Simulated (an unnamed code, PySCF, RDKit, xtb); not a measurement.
# Isomers of BSiNH5F3, a sample narrowed down, part 2 of 3

A sample of isomers of BSiNH5F3 is drawn. Aim: find which of them has the lowest free energy at 298.15 K, then its properties. The sample is small against all isomers, and the most stable one of this formula need not be in it.

xtb, the unnamed code and PySCF; isolated molecules. The steps go on from the part before.

### Step 5. Third filter: density-functional geometries

4 candidates are relaxed at PBE0-D4/def2-SVP (chosen among the lowest in one piece). The first, c324b:

input.yaml

```yaml
crystal:
  periodic: [false, false, false]
  atoms:
    - symbol: B
      position_ang: [1.888740, 0.182751, 0.439209]
    - symbol: F
      position_ang: [0.913899, 1.092743, 0.696833]
    - symbol: F
      position_ang: [2.424184, -0.363068, 1.559369]
    - symbol: F
      position_ang: [2.821964, 0.635390, -0.438168]
    - symbol: N
      position_ang: [1.112340, -1.075918, -0.359569]
    - symbol: Si
      position_ang: [0.335072, -0.524269, -1.899923]
    - symbol: H
      position_ang: [0.451779, -1.449535, 0.318277]
    - symbol: H
      position_ang: [1.831368, -1.782402, -0.497742]
    - symbol: H
      position_ang: [-0.275413, -1.765394, -2.395245]
    - symbol: H
      position_ang: [-0.656761, 0.464032, -1.506423]
    - symbol: H
      position_ang: [1.427197, -0.066093, -2.744502]
basis:
  gaussian: {orbitals: def2-SVP}
hamiltonian: {xc: pbe0, dispersion: d4}
scf: {lower_state_search: off}
relax: {f_tol: 0.006}
```

Command:

```bash
$ dft run input.yaml --threads 2 --pin off --max-ram 5220MiB --events-out events.jsonl --progress --plain --runs-dir runs
```

The program printed:

```text
Warning: RAYON_NUM_THREADS=2 ignored (pool sized by the plan → 2); use --threads N
The last accepted step is kept in runs//last_step.txt (removed where the run ends without a failure and the disk answers)
Functional definition: PBE0
  name "PBE0"
  parameter a = 0.25
  parameter kappa = 0.804
  parameter beta = 0.06672455060314922
  exchange = (1 - a)*pbe_x(kappa = kappa, mu = beta*pi^2/3) + a*exact_x
  correlation = pbe_c(beta = beta)
these checks for a lower state are left out or cut short: stability, starts, cluster_reference, orbital_swaps, neighbouring_geometries, increment
1181 factors; integrals over basis functions are off by at most 3.5e-4 eV
mean field evaluation 1: about -18252.7768 eV, gradient 5.5e1 eV
mean field evaluation 2: about -18250.5971 eV, gradient 6.5e1 eV
mean field evaluation 4: about -18257.7047 eV, gradient 1.5e0 eV
mean field evaluation 8: about -18257.7759 eV, gradient 3.8e-2 eV
mean field evaluation 16: about -18257.7759 eV, gradient 4.7e-6 eV
mean field -18257.77594507 eV, -670.9608904164 hartree, gradient 4.7e-6 eV, S^2 0.000000; 0 other end points of the search recorded, 0 dependent functions left out
the calculation of the forces begins
reference -18257.77597046 eV, -670.9608913495 hartree; 29, 29 occupied and 84, 84 virtual orbitals, 1181 factors
relax step   1: F+E_penalty+E_count = -18257.96067375 eV  Δ(F+E_penalty+E_count) = +0.000e0 eV  max|allowed force component| = 5.643e-1 eV/Å  Δτ_max = 0.0000 Å  (14 SCF iters, accepted)
these checks for a lower state are left out or cut short: stability, starts, cluster_reference, orbital_swaps, neighbouring_geometries, increment
1181 factors; integrals over basis functions are off by at most 3.9e-4 eV
mean field -18257.84105815 eV, -670.9632832777 hartree, gradient 1.9e-6 eV, S^2 0.000000; 0 other end points of the search recorded, 0 dependent functions left out
the calculation of the forces begins
reference -18257.84108373 eV, -670.9632842180 hartree; 29, 29 occupied and 84, 84 virtual orbitals, 1181 factors
relax step   2: F+E_penalty+E_count = -18258.02479647 eV  Δ(F+E_penalty+E_count) = -6.412e-2 eV  max|allowed force component| = 1.154e-1 eV/Å  Δτ_max = 0.0967 Å  (19 SCF iters, accepted)
these checks for a lower state are left out or cut short: stability, starts, cluster_reference, orbital_swaps, neighbouring_geometries, increment
1181 factors; integrals over basis functions are off by at most 4.0e-4 eV
mean field -18257.84398245 eV, -670.9633907438 hartree, gradient 1.9e-6 eV, S^2 0.000000; 0 other end points of the search recorded, 0 dependent functions left out
the calculation of the forces begins
reference -18257.84400803 eV, -670.9633916838 hartree; 29, 29 occupied and 84, 84 virtual orbitals, 1181 factors
relax step   3: F+E_penalty+E_count = -18258.02774692 eV  Δ(F+E_penalty+E_count) = -2.950e-3 eV  max|allowed force component| = 4.365e-2 eV/Å  Δτ_max = 0.0151 Å  (21 SCF iters, accepted)
[... from here on, the SCF cycles and remarks between the steps are left out ...]
relax step   4: F+E_penalty+E_count = -18258.02793204 eV  Δ(F+E_penalty+E_count) = -1.851e-4 eV  max|allowed force component| = 1.216e-2 eV/Å  Δτ_max = 0.0038 Å  (13 SCF iters, accepted)
relax step   5: F+E_penalty+E_count = -18258.02802180 eV  Δ(F+E_penalty+E_count) = -8.976e-5 eV  max|allowed force component| = 2.162e-2 eV/Å  Δτ_max = 0.0147 Å  (20 SCF iters, accepted)
relax step   6: F+E_penalty+E_count = -18258.02813936 eV  Δ(F+E_penalty+E_count) = -1.176e-4 eV  max|allowed force component| = 1.027e-2 eV/Å  Δτ_max = 0.0043 Å  (13 SCF iters, accepted)
relax step   7: F+E_penalty+E_count = -18258.02838845 eV  Δ(F+E_penalty+E_count) = -2.491e-4 eV  max|allowed force component| = 1.901e-2 eV/Å  Δτ_max = 0.0163 Å  (20 SCF iters, accepted)
relax step   8: F+E_penalty+E_count = -18258.02895623 eV  Δ(F+E_penalty+E_count) = -5.678e-4 eV  max|allowed force component| = 4.574e-2 eV/Å  Δτ_max = 0.0264 Å  (20 SCF iters, accepted)
relax step   9: F+E_penalty+E_count = -18258.02965627 eV  Δ(F+E_penalty+E_count) = -7.000e-4 eV  max|allowed force component| = 2.400e-2 eV/Å  Δτ_max = 0.0195 Å  (20 SCF iters, accepted)
relax step  10: F+E_penalty+E_count = -18258.03097951 eV  Δ(F+E_penalty+E_count) = -1.323e-3 eV  max|allowed force component| = 1.480e-1 eV/Å  Δτ_max = 0.0583 Å  (19 SCF iters, accepted)
relax step  11: F+E_penalty+E_count = -18258.03360959 eV  Δ(F+E_penalty+E_count) = -2.630e-3 eV  max|allowed force component| = 2.316e-1 eV/Å  Δτ_max = 0.0630 Å  (19 SCF iters, accepted)
relax step  12: F+E_penalty+E_count = -18258.03685141 eV  Δ(F+E_penalty+E_count) = -3.242e-3 eV  max|allowed force component| = 4.615e-1 eV/Å  Δτ_max = 0.1421 Å  (18 SCF iters, accepted)
relax step  13: F+E_penalty+E_count = -18258.05702531 eV  Δ(F+E_penalty+E_count) = -2.017e-2 eV  max|allowed force component| = 2.603e-1 eV/Å  Δτ_max = 0.2000 Å  (18 SCF iters, accepted)
relax step  14: F+E_penalty+E_count = -18258.03781589 eV  Δ(F+E_penalty+E_count) = +1.921e-2 eV  max|allowed force component| = 1.018e0 eV/Å  Δτ_max = 0.1999 Å  (18 SCF iters, rejected (line search))
relax step  15: F+E_penalty+E_count = -18258.07053914 eV  Δ(F+E_penalty+E_count) = -1.351e-2 eV  max|allowed force component| = 1.233e-1 eV/Å  Δτ_max = 0.0927 Å  (18 SCF iters, accepted)
relax step  16: F+E_penalty+E_count = -18258.07265728 eV  Δ(F+E_penalty+E_count) = -2.118e-3 eV  max|allowed force component| = 1.633e-1 eV/Å  Δτ_max = 0.0953 Å  (18 SCF iters, accepted)
relax step  17: F+E_penalty+E_count = -18258.07556613 eV  Δ(F+E_penalty+E_count) = -2.909e-3 eV  max|allowed force component| = 5.020e-2 eV/Å  Δτ_max = 0.0490 Å  (19 SCF iters, accepted)
relax step  18: F+E_penalty+E_count = -18258.07666007 eV  Δ(F+E_penalty+E_count) = -1.094e-3 eV  max|allowed force component| = 7.334e-2 eV/Å  Δτ_max = 0.0482 Å  (19 SCF iters, accepted)
relax step  19: F+E_penalty+E_count = -18258.07724525 eV  Δ(F+E_penalty+E_count) = -5.852e-4 eV  max|allowed force component| = 4.727e-2 eV/Å  Δτ_max = 0.0538 Å  (19 SCF iters, accepted)
relax step  20: F+E_penalty+E_count = -18258.07749780 eV  Δ(F+E_penalty+E_count) = -2.525e-4 eV  max|allowed force component| = 5.558e-2 eV/Å  Δτ_max = 0.0390 Å  (19 SCF iters, accepted)
relax step  21: F+E_penalty+E_count = -18258.07773600 eV  Δ(F+E_penalty+E_count) = -2.382e-4 eV  max|allowed force component| = 4.251e-2 eV/Å  Δτ_max = 0.0203 Å  (20 SCF iters, accepted)
relax step  22: F+E_penalty+E_count = -18258.07797945 eV  Δ(F+E_penalty+E_count) = -2.434e-4 eV  max|allowed force component| = 2.568e-2 eV/Å  Δτ_max = 0.0336 Å  (19 SCF iters, accepted)
relax step  23: F+E_penalty+E_count = -18258.07816714 eV  Δ(F+E_penalty+E_count) = -1.877e-4 eV  max|allowed force component| = 2.735e-2 eV/Å  Δτ_max = 0.0437 Å  (19 SCF iters, accepted)
relax step  24: F+E_penalty+E_count = -18258.07819530 eV  Δ(F+E_penalty+E_count) = -2.816e-5 eV  max|allowed force component| = 4.656e-2 eV/Å  Δτ_max = 0.0397 Å  (19 SCF iters, accepted)
relax step  25: F+E_penalty+E_count = -18258.07826279 eV  Δ(F+E_penalty+E_count) = -6.749e-5 eV  max|allowed force component| = 2.648e-2 eV/Å  Δτ_max = 0.0079 Å  (13 SCF iters, accepted)
relax step  26: F+E_penalty+E_count = -18258.07831767 eV  Δ(F+E_penalty+E_count) = -5.488e-5 eV  max|allowed force component| = 1.385e-2 eV/Å  Δτ_max = 0.0068 Å  (13 SCF iters, accepted)
relax step  27: F+E_penalty+E_count = -18258.07836903 eV  Δ(F+E_penalty+E_count) = -5.136e-5 eV  max|allowed force component| = 6.741e-3 eV/Å  Δτ_max = 0.0239 Å  (20 SCF iters, accepted)
relax step  28: F+E_penalty+E_count = -18258.07836831 eV  Δ(F+E_penalty+E_count) = +7.160e-7 eV  max|allowed force component| = 3.616e-2 eV/Å  Δτ_max = 0.0510 Å  (19 SCF iters, rejected (line search))
relax step  29: F+E_penalty+E_count = -18258.07840656 eV  Δ(F+E_penalty+E_count) = -3.753e-5 eV  max|allowed force component| = 8.051e-3 eV/Å  Δτ_max = 0.0253 Å  (20 SCF iters, accepted)
relax step  30: F+E_penalty+E_count = -18258.07840806 eV  Δ(F+E_penalty+E_count) = -1.500e-6 eV  max|allowed force component| = 2.224e-2 eV/Å  Δτ_max = 0.0326 Å  (19 SCF iters, accepted)
relax step  31: F+E_penalty+E_count = -18258.07842541 eV  Δ(F+E_penalty+E_count) = -1.735e-5 eV  max|allowed force component| = 7.204e-3 eV/Å  Δτ_max = 0.0096 Å  (21 SCF iters, accepted)
relax step  32: F+E_penalty+E_count = -18258.07842922 eV  Δ(F+E_penalty+E_count) = -3.812e-6 eV  max|allowed force component| = 2.576e-3 eV/Å  Δτ_max = 0.0019 Å  (12 SCF iters, accepted)
relax step  33: F+E_penalty+E_count = -18258.07843272 eV  Δ(F+E_penalty+E_count) = -3.502e-6 eV  max|allowed force component| = 1.365e-3 eV/Å  Δτ_max = 0.0084 Å  (21 SCF iters, accepted)
these checks for a lower state are left out or cut short: stability, starts, cluster_reference, orbital_swaps, neighbouring_geometries, increment
1181 factors; integrals over basis functions are off by at most 4.4e-4 eV
mean field -18257.89482424 eV, -670.9652591451 hartree, gradient 1.9e-6 eV, S^2 0.000000; 0 other end points of the search recorded, 0 dependent functions left out
the calculation of the forces begins
reference -18257.89485024 eV, -670.9652601006 hartree; 29, 29 occupied and 84, 84 virtual orbitals, 1181 factors
relax step  34: F+E_penalty+E_count = -18258.07843446 eV  Δ(F+E_penalty+E_count) = -1.736e-6 eV  max|allowed force component| = 1.354e-3 eV/Å  Δτ_max = 0.0078 Å  (13 SCF iters, accepted)
Total energy: -18258.07846046 eV, -670.9720076517 hartree
Atom 0 at     1.842928     0.197893     0.488915 Å, force     0.000080    -0.000510     0.001354 eV/Å
Atom 1 at     1.078219     0.599341     1.547411 Å, force     0.000259     0.000207    -0.000374 eV/Å
Atom 2 at     3.029182    -0.384973     0.834454 Å, force    -0.000045     0.000386    -0.000271 eV/Å
Atom 3 at     1.970106     1.161286    -0.492954 Å, force     0.000083     0.000355    -0.000329 eV/Å
Atom 4 at     0.958328    -1.020820    -0.248234 Å, force    -0.000583    -0.001126    -0.000304 eV/Å
Atom 5 at     0.526496    -0.588471    -1.967019 Å, force     0.000182    -0.000080     0.000579 eV/Å
Atom 6 at     0.133334    -1.175875     0.335890 Å, force    -0.000113     0.000356     0.000016 eV/Å
Atom 7 at     1.525779    -1.869541    -0.188623 Å, force     0.000220     0.000350    -0.000170 eV/Å
Atom 8 at    -0.256410    -1.745739    -2.492406 Å, force    -0.000145    -0.000144    -0.000323 eV/Å
Atom 9 at    -0.324653     0.621600    -1.922390 Å, force    -0.000015     0.000149    -0.000052 eV/Å
Atom 10 at     1.791061    -0.446464    -2.722929 Å, force     0.000077     0.000058    -0.000126 eV/Å
Dipole moment:    -0.632894    -0.824935    -0.590486 e Å
Checks for a lower state left out: stability, starts, cluster_reference, orbital_swaps, neighbouring_geometries, increment
```

Wall time 1.8 min (2 threads of Intel Xeon Platinum 8259CL at 2.50GHz (Skylake/Cascade Lake), shared host).

Energy change by step (eV): 0.0000, -0.0641, -0.0671, -0.0673, -0.0673, -0.0675, -0.0677, -0.0683, -0.0690, -0.0703, -0.0729, -0.0762, -0.0964, -0.0771, -0.1099, -0.1120, -0.1149, -0.1160, -0.1166, -0.1168, -0.1171, -0.1173, -0.1175, -0.1175, -0.1176, -0.1176, -0.1177, -0.1177, -0.1177, -0.1177.

After the run. Bond lengths: B1–F2 1.366 Å, B1–F3 1.366 Å, B1–F4 1.381 Å, B1–N5 1.677 Å, N5–Si6 1.824 Å, N5–H7 1.023 Å, N5–H8 1.023 Å, Si6–H9 1.493 Å, Si6–H10 1.480 Å, Si6–H11 1.480 Å. Some angles: F2–B1–F3 114.5°, F2–B1–F4 113.4°, F2–B1–N5 105.0°, F3–B1–F4 113.4°, F3–B1–N5 105.0°, F4–B1–N5 104.1°, B1–N5–Si6 111.5°, B1–N5–H7 106.5°, B1–N5–H8 106.6°, Si6–N5–H7 112.5°.

### Step 6. After refinement

```
label     spin  r2SCAN-D4/def2-SVP (kcal/mol)  PBE0-D4/def2-SVP, relaxed (kcal/mol)     time                   note
c324b  singlet                            0.0                                   0.0  1.8 min                       
c952a  singlet                            7.8                                   8.9     52 s                       
c952d  singlet                            7.9                                   8.9     54 s  same minimum as c952a
c225b  singlet                           11.6                                   9.8     59 s
```

c324b: Bond lengths: B1–F2 1.366 Å, B1–F3 1.366 Å, B1–F4 1.381 Å, B1–N5 1.677 Å, N5–Si6 1.824 Å, N5–H7 1.023 Å, N5–H8 1.023 Å, Si6–H9 1.493 Å, Si6–H10 1.480 Å, Si6–H11 1.480 Å. Some angles: F2–B1–F3 114.5°, F2–B1–F4 113.4°, F2–B1–N5 105.0°, F3–B1–F4 113.4°, F3–B1–N5 105.0°, F4–B1–N5 104.1°, B1–N5–Si6 111.5°, B1–N5–H7 106.5°, B1–N5–H8 106.6°, Si6–N5–H7 112.5°.

c952a: Bond lengths: B1–F3 1.432 Å, B1–F4 1.368 Å, B1–N5 1.642 Å, F2–Si6 1.633 Å, N5–Si6 1.828 Å, Si6–H7 1.473 Å, Si6–H8 1.473 Å, N5–H9 1.021 Å, N5–H10 1.024 Å, B1–H11 1.219 Å. Some angles: F3–B1–F4 111.1°, F3–B1–N5 98.6°, F4–B1–N5 106.5°, B1–N5–Si6 103.3°, F2–Si6–N5 100.8°, F3–B1–H11 113.1°, F4–B1–H11 116.3°, N5–B1–H11 109.6°, B1–N5–H9 112.8°, B1–N5–H10 108.5°.

c952d: Bond lengths: B1–F3 1.432 Å, B1–F4 1.368 Å, B1–N5 1.642 Å, F2–Si6 1.633 Å, N5–Si6 1.828 Å, Si6–H7 1.473 Å, Si6–H8 1.473 Å, N5–H9 1.024 Å, N5–H10 1.021 Å, B1–H11 1.219 Å. Some angles: F3–B1–F4 111.1°, F3–B1–N5 98.6°, F4–B1–N5 106.4°, B1–N5–Si6 103.4°, F2–Si6–N5 100.9°, F3–B1–H11 113.1°, F4–B1–H11 116.3°, N5–B1–H11 109.5°, B1–N5–H9 108.5°, B1–N5–H10 112.7°.

c225b: Bond lengths: B1–N5 1.627 Å, B1–Si6 1.980 Å, F2–Si6 1.621 Å, F3–Si6 1.614 Å, F4–Si6 1.643 Å, N5–H7 1.024 Å, N5–H8 1.022 Å, N5–H9 1.021 Å, B1–H10 1.221 Å, B1–H11 1.217 Å. Some angles: N5–B1–Si6 104.3°, B1–Si6–F2 118.8°, B1–Si6–F3 118.3°, B1–Si6–F4 105.0°, F2–Si6–F3 104.4°, F2–Si6–F4 103.0°, F3–Si6–F4 105.5°, B1–N5–H7 110.4°, B1–N5–H8 112.1°, B1–N5–H9 111.2°.

### Step 7. Vibrations and thermal terms

The lowest few in one piece go on as finalists. In this search the thermal terms come from GFN2-xTB at its own nearest minimum. The first, c324b:

start.xyz

```xyz
11
c324b
B      1.842928     0.197893     0.488915
F      1.078219     0.599341     1.547411
F      3.029182    -0.384973     0.834454
F      1.970106     1.161286    -0.492954
N      0.958328    -1.020820    -0.248234
Si     0.526496    -0.588471    -1.967019
H      0.133334    -1.175875     0.335890
H      1.525779    -1.869541    -0.188623
H     -0.256410    -1.745739    -2.492406
H     -0.324653     0.621600    -1.922390
H      1.791061    -0.446464    -2.722929
```

Command:

```bash
$ xtb start.xyz --gfn 2 --ohess tight
```

The program printed (excerpt; [...] marks lines left out):

```text
[...]
         ::                     SUMMARY                     ::
         :::::::::::::::::::::::::::::::::::::::::::::::::::::
         :: total energy             -22.825591770300 Eh    ::
         :: gradient norm              0.000116621717 Eh/a0 ::
         :: HOMO-LUMO gap              5.877893393704 eV    ::
         ::.................................................::
         :: SCC energy               -22.931836771441 Eh    ::
         :: -> isotropic ES            0.122122187214 Eh    ::
         :: -> anisotropic ES         -0.002994126815 Eh    ::
         :: -> anisotropic XC         -0.011406573288 Eh    ::
         :: -> dispersion             -0.005853428291 Eh    ::
         :: repulsion energy           0.106245001141 Eh    ::
         :: add. restraining           0.000000000000 Eh    ::
         :: total charge               0.000000000000 e     ::
         :::::::::::::::::::::::::::::::::::::::::::::::::::::
[...]
          | TOTAL ENERGY              -22.825591770302 Eh   |
          | TOTAL ENTHALPY            -22.753399567434 Eh   |
          | TOTAL FREE ENERGY         -22.794885959229 Eh   |
          | GRADIENT NORM               0.000116547721 Eh/α |
[...]
```

### Step 8. Thermal terms of the finalists

As xtb prints them, at 298.15 K, with its own treatment of low modes:

```csv
label,SMILES,spin,lowest mode (cm⁻¹),zero-point (kcal/mol),G − E (kcal/mol)
c324b,F[B-](F)(F)[NH2+][SiH3],singlet,6i,39.7,19.3
c952a,F[SiH2][NH2+][BH-](F)F,singlet,34,41.0,20.8
c225b,[NH3+][BH2-][Si](F)(F)F,singlet,22,43.4,22.5
```

c324b keeps an imaginary mode, a small one that points to a nearly free motion; the harmonic terms are rough for it.

### Step 9. Energies at the top level

Each finalist gets a single point at CCSD(T)/def2-SVP + MP2/def2-TZVPP - MP2/def2-SVP.

c324b, CCSD(T)/def2-SVP:

input.yaml

```yaml
crystal:
  periodic: [false, false, false]
  atoms:
    - {symbol: B, position_ang: [1.842928, 0.197893, 0.488915]}
    - {symbol: F, position_ang: [1.078219, 0.599341, 1.547411]}
    - {symbol: F, position_ang: [3.029182, -0.384973, 0.834454]}
    - {symbol: F, position_ang: [1.970106, 1.161286, -0.492954]}
    - {symbol: "N", position_ang: [0.958328, -1.020820, -0.248234]}
    - {symbol: Si, position_ang: [0.526496, -0.588471, -1.967019]}
    - {symbol: H, position_ang: [0.133334, -1.175875, 0.335890]}
    - {symbol: H, position_ang: [1.525779, -1.869541, -0.188623]}
    - {symbol: H, position_ang: [-0.256410, -1.745739, -2.492406]}
    - {symbol: H, position_ang: [-0.324653, 0.621600, -1.922390]}
    - {symbol: H, position_ang: [1.791061, -0.446464, -2.722929]}
basis:
  gaussian:
    orbitals: def2-SVP
correlation:
  method: ccsd_t
  frozen_orbitals: {H: 0, Si: 5, F: 1, "N": 1, B: 1}
```

Command:

```bash
$ dft run input.yaml --threads 2 --pin off --max-ram 5220MiB --events-out events.jsonl --progress --plain --runs-dir runs
```

The program printed (excerpt; [...] marks lines left out):

```text
Warning: RAYON_NUM_THREADS=2 ignored (pool sized by the plan → 2); use --threads N
Functional definition: HF
  name "HF"
[...]
1088 factors; integrals over basis functions are off by at most 1.2e-3 eV
[...]
mean field -18208.11018679 eV, -669.1357074641 hartree, gradient 3.7e-6 eV, S^2 0.000000; 0 other end points of the search recorded, 0 dependent functions left out
10 core orbitals not correlated: weight in the atoms' cores, before any rotation towards them, 1.000 or more for the frozen orbitals, at most 0.000 for the correlated occupied ones
reference -18208.11018679 eV, -669.1357074641 hartree; 19, 19 occupied and 84, 84 virtual orbitals, 1088 factors
second order -25.02578286 eV of doubles, -0.00000000 eV of singles
cycle   1  -25.46343722 eV  change   -4.4e-1 eV  update   1.0e-1
[...]
cycle   9  -26.12917563 eV  change    5.4e-6 eV  update   1.4e-5
perturbative correction -0.48755523 eV, -0.0179173243 hartree
Total energy: -18234.72691766 eV, -670.1138542820 hartree
```

Run time: 14 s. Hardware: 2 threads of Intel Xeon Platinum 8259CL at 2.50GHz (Skylake/Cascade Lake), shared host; peak memory 0.64 GiB.

(Continued in part 3 of 3.)
